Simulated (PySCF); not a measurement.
# C₇H₁₁N: a tour of settings

Aim: see how C₇H₁₁N (`C=C/C=C(/C=C)CN`) answers to the choice of functional, basis, grid and SCF options, and what happens with inputs that are wrong on purpose.

The runs use PySCF 2.14.0, with density-fitted response routines of our own; the level of theory stands in each step. All values are computed, except where a source is named. Atoms count from 0, in the outputs and in this text.

## 1. Starting geometry

19 atoms, charge 0, multiplicity 1; geometry from: GFN2-xTB.

Bonds of the start (Å): C0–C1 1.33, C1–C2 1.44, C2–C3 1.35, C3–C4 1.45, C4–C5 1.33, C3–C6 1.51, C6–N7 1.46, C0–H8 1.08, C0–H9 1.08, C1–H10 1.08, C2–H11 1.08, C4–H12 1.08, C5–H13 1.08, C5–H14 1.08, C6–H15 1.10, C6–H16 1.10, N7–H17 1.01, N7–H18 1.01.

## 2. J couplings: PBE0/STO-3G

What the job is given:

```
{"job": {"kind": "j", "xc": "PBE0", "basis": "STO-3G", "scf": {"level_shift": 0.2}}, "charge": 0, "multiplicity": 1}
C     -3.327209    -0.582127     0.348725
C     -2.126965    -0.004032     0.327617
C     -0.899236    -0.752849     0.282853
C      0.362905    -0.277219     0.225700
C      1.464168    -1.217835     0.129553
C      2.730754    -0.904461    -0.127839
C      0.696531     1.192752     0.224908
N      1.102253     1.613449    -1.114570
H     -3.436987    -1.654221     0.338903
H     -4.236803    -0.007246     0.374795
H     -2.065837     1.075624     0.333327
H     -1.031213    -1.829024     0.280300
H      1.190180    -2.257574     0.265199
H      3.042426     0.108710    -0.308089
H      3.491104    -1.664102    -0.195021
H      1.546178     1.364460     0.893986
H     -0.152690     1.772071     0.618215
H      1.282723     2.611903    -1.128938
H      0.357914     1.420972    -1.777086
```

Level: PBE0/STO-3G indirect spin-spin coupling, non-relativistic, gas phase.

Launch:

```sh
$ OMP_NUM_THREADS=1 python probes_run.py task.json out
```

The driver reads the jobs from task.json and runs them one after another.

Standard output:

```text
final grid: 148544 points
cycle   1  E = -323.5897499454  dE =  1.203e+00  |g| = 3.124e-01  |ddm| = 5.654e+00
cycle   2  E = -323.6188025216  dE = -2.905e-02  |g| = 1.413e-01  |ddm| = 5.988e-01
cycle   3  E = -323.6246316947  dE = -5.829e-03  |g| = 1.764e-02  |ddm| = 1.656e-01
cycle   4  E = -323.6247386819  dE = -1.070e-04  |g| = 9.670e-03  |ddm| = 3.525e-02
cycle   5  E = -323.6247713632  dE = -3.268e-05  |g| = 1.858e-03  |ddm| = 1.223e-02
cycle   6  E = -323.6247738896  dE = -2.526e-06  |g| = 6.286e-04  |ddm| = 4.123e-03
cycle   7  E = -323.6247744020  dE = -5.124e-07  |g| = 2.775e-04  |ddm| = 1.931e-03
cycle   8  E = -323.6247745131  dE = -1.111e-07  |g| = 1.295e-04  |ddm| = 9.370e-04
cycle   9  E = -323.6247745373  dE = -2.422e-08  |g| = 6.487e-05  |ddm| = 4.448e-04
cycle  10  E = -323.6247745428  dE = -5.562e-09  |g| = 2.960e-05  |ddm| = 2.125e-04
cycle  11  E = -323.6247745442  dE = -1.383e-09  |g| = 1.352e-05  |ddm| = 1.105e-04
cycle  12  E = -323.6247745446  dE = -3.482e-10  |g| = 6.826e-06  |ddm| = 5.784e-05
level shift removed, Fock matrix diagonalised once more
converged SCF energy = -323.6247745446

Indirect spin-spin couplings (Hz)
  i      j    bonds     total        FC       PSO       DSO        SD
  0 C    1 C    1     59.153    66.422    -7.446     0.177         -
  0 C    2 C    2    -12.055   -12.051     0.027    -0.030         -
  0 C    3 C    3     14.386    13.959     0.496    -0.069         -
  0 C    4 C    4     -7.088    -7.039    -0.005    -0.043         -
  0 C    5 C    5      7.592     7.710    -0.070    -0.048         -
  0 C    6 C    4     -2.240    -2.200     0.003    -0.043         -
  0 C    7 N    5     -1.258    -1.230     0.008     0.015    -0.052
  0 C    8 H    1    131.858   131.652    -0.543     0.750         -
  0 C    9 H    1    133.640   133.469    -0.546     0.718         -
  0 C   10 H    2    -10.093    -8.059    -1.562    -0.471         -
  0 C   11 H    3      6.205     6.478    -0.294     0.020         -
  0 C   12 H    5      2.330     2.438     0.001    -0.109         -
  0 C   13 H    6     -3.920    -3.739     0.000    -0.181         -
  0 C   14 H    6     -3.986    -3.810    -0.005    -0.171         -
  0 C   15 H    5      2.853     3.075     0.031    -0.252         -
  0 C   16 H    5      0.465     0.583    -0.013    -0.105         -
  0 C   17 H    6      0.435     0.621     0.014    -0.200         -
  0 C   18 H    6     -0.207    -0.162    -0.013    -0.032         -
  1 C    2 C    1     48.626    51.015    -2.647     0.258         -
  1 C    3 C    2    -10.991   -11.000     0.006     0.003         -
  1 C    4 C    3      8.474     8.430     0.094    -0.050         -
  1 C    5 C    4     -6.497    -6.433    -0.010    -0.054         -
  1 C    6 C    3      3.559     3.578    -0.060     0.041         -
  1 C    7 N    4      1.132     1.096     0.002     0.001     0.033
  1 C    8 H    2    -11.553    -9.532    -1.546    -0.474         -
  1 C    9 H    2    -10.284    -8.278    -1.513    -0.493         -
  1 C   10 H    1    126.814   126.066    -0.334     1.083         -
  1 C   11 H    2     -5.638    -4.895    -0.560    -0.183         -
  1 C   12 H    4     -2.438    -2.302     0.045    -0.180         -
  1 C   13 H    5      3.151     3.288     0.035    -0.172         -
  1 C   14 H    5      3.431     3.614     0.035    -0.219         -
  1 C   15 H    4     -2.776    -2.612     0.035    -0.199         -
  1 C   16 H    4     -0.907    -1.246    -0.063     0.402         -
  1 C   17 H    5     -0.649    -0.533     0.036    -0.152         -
  1 C   18 H    5      0.389     0.198    -0.010     0.201         -
  2 C    3 C    1     60.298    66.919    -6.910     0.288         -
  2 C    4 C    2     -9.079    -9.062    -0.032     0.015         -
  2 C    5 C    3     12.987    12.648     0.415    -0.076         -
  2 C    6 C    2     -3.185    -3.065    -0.127     0.006         -
  2 C    7 N    3     -1.970    -1.908    -0.009     0.011    -0.064
  2 C    8 H    3      8.824     8.853    -0.089     0.061         -
  2 C    9 H    3     12.222    12.670     0.009    -0.457         -
  2 C   10 H    2     -4.857    -4.149    -0.511    -0.197         -
  2 C   11 H    1    128.383   127.654    -0.418     1.147         -
  2 C   12 H    3      5.059     5.150    -0.248     0.157         -
  2 C   13 H    4     -5.654    -5.487     0.106    -0.273         -
  2 C   14 H    4     -5.333    -5.154     0.108    -0.287         -
  2 C   15 H    3      6.217     6.570    -0.012    -0.342         -
  2 C   16 H    3      2.145     2.349    -0.335     0.130         -
  2 C   17 H    4      0.659     0.984     0.029    -0.354         -
  2 C   18 H    4     -0.207    -0.274    -0.051     0.118         -
  3 C    4 C    1     47.322    49.508    -2.482     0.295         -
  3 C    5 C    2    -11.888   -11.939     0.065    -0.014         -
  3 C    6 C    1     34.927    35.766    -1.135     0.296         -
  3 C    7 N    2      1.376     1.246     0.061    -0.020     0.089
  3 C    8 H    4     -6.135    -6.064     0.127    -0.198         -
  3 C    9 H    4     -5.550    -5.387     0.115    -0.278         -
  3 C   10 H    3      4.650     4.843    -0.270     0.077         -
  3 C   11 H    2    -10.109    -8.422    -1.494    -0.193         -
  3 C   12 H    2     -4.341    -3.716    -0.527    -0.097         -
  3 C   13 H    3      8.383     8.394    -0.089     0.079         -
  3 C   14 H    3     11.380    11.776     0.016    -0.412         -
  3 C   15 H    2     -8.686    -8.735    -0.043     0.092         -
  3 C   16 H    2     -3.867    -3.765    -0.167     0.066         -
  3 C   17 H    3      3.687     4.067     0.097    -0.477         -
  3 C   18 H    3      0.910     0.685     0.029     0.196         -
  4 C    5 C    1     59.026    66.317    -7.485     0.194         -
  4 C    6 C    2     -1.742    -1.697    -0.068     0.023         -
  4 C    7 N    3     -0.788    -0.775    -0.003    -0.001    -0.010
  4 C    8 H    5      3.468     3.520     0.023    -0.075         -
  4 C    9 H    5      3.581     3.751     0.040    -0.210         -
  4 C   10 H    4     -2.462    -2.294     0.065    -0.233         -
  4 C   11 H    3      7.661     7.576    -0.108     0.194         -
  4 C   12 H    1    127.484   126.774    -0.376     1.087         -
  4 C   13 H    2    -11.438    -9.477    -1.559    -0.402         -
  4 C   14 H    2     -9.971    -7.975    -1.544    -0.452         -
  4 C   15 H    3      3.296     3.350    -0.168     0.113         -
  4 C   16 H    3      4.226     4.558     0.046    -0.379         -
  4 C   18 H    4     -0.249    -0.151    -0.001    -0.097         -
  5 C    6 C    3      2.629     2.647    -0.041     0.022         -
  5 C    7 N    4      0.572     0.581    -0.019    -0.008     0.018
  5 C    8 H    6     -3.913    -3.761    -0.008    -0.144         -
  5 C    9 H    6     -4.002    -3.813     0.000    -0.189         -
  5 C   10 H    5      2.016     2.196     0.022    -0.202         -
  5 C   11 H    4     -5.056    -4.912     0.105    -0.249         -
  5 C   12 H    2    -10.228    -8.201    -1.566    -0.461         -
  5 C   13 H    1    132.895   132.603    -0.564     0.856         -
  5 C   14 H    1    131.772   131.576    -0.567     0.763         -
  5 C   15 H    4     -2.335    -2.431    -0.137     0.233         -
  5 C   16 H    4     -1.052    -0.721     0.009    -0.341         -
  5 C   17 H    5     -0.622    -0.390     0.008    -0.240         -
  6 C    7 N    1     -3.292    -3.264     0.425    -0.094    -0.358
  6 C    8 H    5      0.954     1.123     0.026    -0.194         -
  6 C    9 H    5      0.952     1.078     0.017    -0.143         -
  6 C   10 H    4     -0.697    -0.979    -0.068     0.351         -
  6 C   11 H    3      5.873     6.262     0.023    -0.412         -
  6 C   12 H    3      3.590     3.943     0.052    -0.405         -
  6 C   13 H    4     -0.786    -1.062    -0.068     0.344         -
  6 C   14 H    4     -1.233    -0.968     0.039    -0.304         -
  6 C   15 H    1    109.923   109.009    -0.194     1.108         -
  6 C   16 H    1    106.341   105.466    -0.240     1.115         -
  6 C   17 H    2     -2.425    -2.033    -0.085    -0.307         -
  6 C   18 H    2     -3.113    -2.752    -0.101    -0.259         -
  7 N    8 H    6      0.666     0.595     0.003     0.066     0.002
  7 N    9 H    6      0.696     0.613     0.014     0.052     0.016
  7 N   10 H    5     -0.302    -0.350     0.072    -0.036     0.011
  7 N   11 H    4      0.821     0.723    -0.022     0.113     0.007
  7 N   12 H    4      0.444     0.361    -0.052     0.128     0.007
  7 N   13 H    5     -0.436    -0.168    -0.106    -0.147    -0.014
  7 N   14 H    5     -0.444    -0.461    -0.066     0.095    -0.012
  7 N   15 H    2     -0.362    -0.390    -0.048     0.045     0.031
  7 N   16 H    2     -0.480    -0.660     0.070     0.082     0.028
  7 N   17 H    1    -28.905   -28.269    -0.277    -0.418     0.058
  7 N   18 H    1    -30.218   -29.586    -0.256    -0.436     0.059
  8 H    9 H    2     -6.899    -4.186     0.711    -3.424         -
  8 H   10 H    3     15.157    18.334     0.021    -3.198         -
  8 H   11 H    4     -1.124    -2.296    -0.437     1.609         -
  8 H   12 H    6     -1.109    -1.198    -0.012     0.101         -
  8 H   13 H    7      1.302     1.836     0.102    -0.636         -
  8 H   14 H    7      1.484     1.890     0.069    -0.475         -
  8 H   15 H    6     -2.245    -1.487     0.166    -0.924         -
  8 H   16 H    6     -1.088    -0.418     0.118    -0.788         -
  8 H   17 H    7     -1.029    -0.298     0.136    -0.867         -
  8 H   18 H    7     -0.183     0.081     0.047    -0.310         -
  9 H   10 H    3      8.857     9.739    -0.363    -0.519         -
  9 H   11 H    4     -4.264    -2.773     0.164    -1.656         -
  9 H   12 H    6     -1.863    -1.232     0.131    -0.762         -
  9 H   13 H    7      1.328     1.882     0.109    -0.663         -
  9 H   14 H    7      1.383     1.970     0.105    -0.693         -
  9 H   15 H    6     -2.226    -1.529     0.144    -0.840         -
  9 H   16 H    6     -0.505    -0.319     0.011    -0.198         -
  9 H   17 H    7     -0.804    -0.312     0.079    -0.570         -
 10 H   11 H    3     10.543    13.023     0.331    -2.811         -
 10 H   12 H    5     -0.188     0.705     0.229    -1.122         -
 10 H   13 H    6     -1.494    -1.075     0.129    -0.547         -
 10 H   14 H    6     -1.870    -1.128     0.166    -0.908         -
 10 H   15 H    5      0.380     0.824     0.124    -0.568         -
 10 H   16 H    5      3.404     0.494    -0.677     3.587         -
 10 H   18 H    6      0.866    -0.056    -0.252     1.173         -
 11 H   13 H    5      1.389     2.372     0.200    -1.184         -
 11 H   14 H    5      1.956     2.570     0.114    -0.728         -
 11 H   15 H    4     -3.175    -1.865     0.276    -1.586         -
 11 H   16 H    4     -2.490    -1.109     0.211    -1.592         -
 11 H   17 H    5     -1.130     0.172     0.268    -1.570         -
 11 H   18 H    5     -0.322     0.175     0.112    -0.609         -
 12 H   13 H    3     15.376    18.479    -0.009    -3.094         -
 12 H   14 H    3      9.402    10.273    -0.378    -0.493         -
 12 H   15 H    4     -2.272    -1.077     0.238    -1.434         -
 12 H   16 H    4     -0.407     0.909     0.335    -1.652         -
 12 H   17 H    5     -1.411     0.017     0.297    -1.725         -
 12 H   18 H    5     -0.739     0.055     0.206    -1.000         -
 13 H   14 H    2     -6.884    -4.321     0.650    -3.214         -
 13 H   15 H    5      2.846     0.896    -0.512     2.462         -
 13 H   16 H    5     -0.522     0.332     0.246    -1.100         -
 13 H   18 H    6     -0.788    -0.077     0.066    -0.778         -
 14 H   15 H    5      0.349     1.133     0.105    -0.889         -
 14 H   16 H    5     -0.945     0.303     0.275    -1.522         -
 14 H   17 H    6     -0.866     0.197     0.192    -1.255         -
 14 H   18 H    6     -1.029    -0.055     0.178    -1.152         -
 15 H   16 H    2    -11.229   -10.005     0.362    -1.586         -
 15 H   17 H    3     -0.126     0.357     0.109    -0.592         -
 15 H   18 H    3      9.940    12.773     0.608    -3.442         -
 16 H   17 H    3      1.469     1.911     0.016    -0.458         -
 16 H   18 H    3      0.396     1.030     0.068    -0.701         -
 17 H   18 H    2     -7.637    -5.020     1.362    -3.979         -
```

It took 8.7 s on 1 thread of Intel Xeon Platinum 8488C, shared host; peak memory 0.51 GiB.

A normal end doesn't make this result sound: the state lies near a triplet instability (lowest triplet Hessian root 0.032 Eh), which can inflate the couplings, so they are set aside; the basis STO-3G is minimal.

(Continued in part 2 of 3.)
